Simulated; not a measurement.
# Cd3Pd: structure types compared, part 2 of 4

Aim: relax 2 candidate structures of Cd3Pd by the same steps and rank them by energy.

DFT PBE, scalar-relativistic, plane waves, PAW. The steps go on from the part before.

### 6 Quick check of gap, pressure and forces (candidate B)

Input file input.yaml:

```yaml
crystal:
  lattice:
    - [5.3394311342, 0.0, 0.0]
    - [0.0, 5.3394311342, 0.0]
    - [0.0, 0.0, 5.3394311342]
  atoms:
    - { symbol: Cd, position: [0.0, 0.5, 0.25] }
    - { symbol: Cd, position: [0.0, 0.5, 0.75] }
    - { symbol: Cd, position: [0.25, 0.0, 0.5] }
    - { symbol: Cd, position: [0.75, 0.0, 0.5] }
    - { symbol: Cd, position: [0.5, 0.75, 0.0] }
    - { symbol: Cd, position: [0.5, 0.25, 0.0] }
    - { symbol: Pd, position: [0.0, 0.0, 0.0] }
    - { symbol: Pd, position: [0.5, 0.5, 0.5] }
basis:
  ecutwfc: 420
kpoints:
  mp_grid: { grid: [4, 4, 4] }
hamiltonian:
  xc: pbe
scf:
  occupations: { method: gaussian, width: 0.1 }
  lower_state_search: "off"
output:
  forces: true
  stress: true
  eigenvalues: true
```

Launch:

```
$ dft run input.yaml --threads 1 --pin off --max-ram 2560MiB --backend cpu --events-out ev --progress --plain --runs-dir out
```

The program printed, cut to the lines that bear on the results:

```text
Warning: RAYON_NUM_THREADS=1 ignored (pool sized by the plan → 1); use --threads N
[...]
Pseudopotentials: kind: paw
Pseudopotential: Cd, paw, valence charge 20, recommended cutoff 420 eV (normal), Cd.paw
Pseudopotential: Pd, paw, valence charge 18, recommended cutoff 420 eV (normal), Pd.paw
Functional definition: PBE
[...]
Crystal: 8 atoms, lattice volume = 152.225 Å³
[...]
  atom   5  Cd     0.00000000    -0.00000000     0.00000000
  atom   6  Cd    -0.00000000     0.00000000     0.00000000
  atom   7  Pd     0.00000000    -0.00000000    -0.00000000
  atom   8  Pd     0.00000000    -0.00000000     0.00000000
[...]
--- Stress (GPa, compression-positive) ---
        3.340384      -0.000000      -0.000000
        0.000000       3.340384       0.000000
        0.000000       0.000000       3.340384
  P = ⅓ Tr σ = 3.3404 GPa (33.404 kbar)
--- Band table (eV; the first three rows and the last of 10) ---
[...]
```

It took 3.2 s on 1 thread of Intel Xeon 6975P-C (Granite Rapids), shared host; peak memory 0.49 GiB.

The probe gives pressure 3.3 GPa, largest force 0.00 eV/Å, gap on this mesh none (metal). By this gap the next run takes a mesh of 8×8×8.

(Part 2 of 4 ends here.)
